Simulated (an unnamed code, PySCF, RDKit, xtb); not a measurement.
**Isomers of C3H8BrNSi2, a sample narrowed down**

A sample of isomers of C3H8BrNSi2 is drawn. Aim: find which of them has the lowest free energy at 298.15 K, then its properties. The sample is small against all isomers, and the most stable one of this formula need not be in it.

The funnel: GFN2-xTB relaxations, single points with a density functional, relaxations at PBE-D3(BJ)/def2-SVP, harmonic vibrations (at GFN2-xTB), and a last energy at a higher level. All values are calculated.

### Step 1. Drawing up candidates

Isomers were taken from a list of plausible structures; this is a sample, not all of them. That gives 4 candidates.

```
label                             SMILES     spin
 c440         N#C[C@@H](C[SiH3])[SiH2]Br  singlet
 c747                N#CC[SiH2]C[SiH2]Br  singlet
 c934              C#C[Si@H](N)C[SiH2]Br  singlet
 c962  N#C[C@@H]([SiH3])[C@@H]([SiH3])Br  singlet
```

Candidates are built by distance geometry, with a force field where one applies, in up to four conformers (letters a to d).

**Question.** With final energies at CCSD(T)/def2-SVP + MP2/def2-TZVPP - MP2/def2-SVP, which structure will this search put lowest in free energy, and by what margin?

| quantity | value |
| --- | --- |
| lowest structure found | N#CC[SiH2]C[SiH2]Br, singlet |
| next finalist | C#C[Si@H](N)C[SiH2]Br, singlet, 7.0 kcal/mol higher in G |
| share at equilibrium, among the finalists | 100.0 % |
| dipole moment (PBE0/def2-SVPD) | 3.84 D |
| HOMO energy (PBE0/def2-SVPD) | -8.55 eV |
| LUMO energy (PBE0/def2-SVPD) | -0.52 eV |
| HOMO–LUMO gap (PBE0/def2-SVPD) | 8.03 eV |
| lowest excitation (TD-PBE0/def2-SVPD) | 6.61 eV (f = 0.014) |
| strongest of the states computed, same level | 7.46 eV (f = 0.032) |
| lowest triplet excitation, same level, Tamm-Dancoff | 5.92 eV |
| vertical ionisation energy | 10.29 eV |
| vertical electron affinity | -0.81 eV (unbound: the value depends on the basis) |
| vertical triplet less singlet | +6.13 eV |

The lowest structure found is `N#CC[SiH2]C[SiH2]Br`. The margin of 7.0 kcal/mol over the next finalist is beyond the usual error of the last level; it says nothing of structures that weren't ranked. HF/STO-3G, r2SCAN-D4/def2-SVP, PBE-D3(BJ)/def2-SVP, HF/def2-SVP and MP2/def2-SVP already put its bonding pattern lowest among the structures in one piece; GFN2-xTB favours the singlet N#C[C@@H](C[SiH3])[SiH2]Br. 6 minima inside the window were never screened. The search is not exhaustive (a finite list of starts, one conformer a finalist), so a lower isomer can't be ruled out. Only 4 drawn patterns were tried, so whole families of isomers are missing, and the result ranks this sample alone.
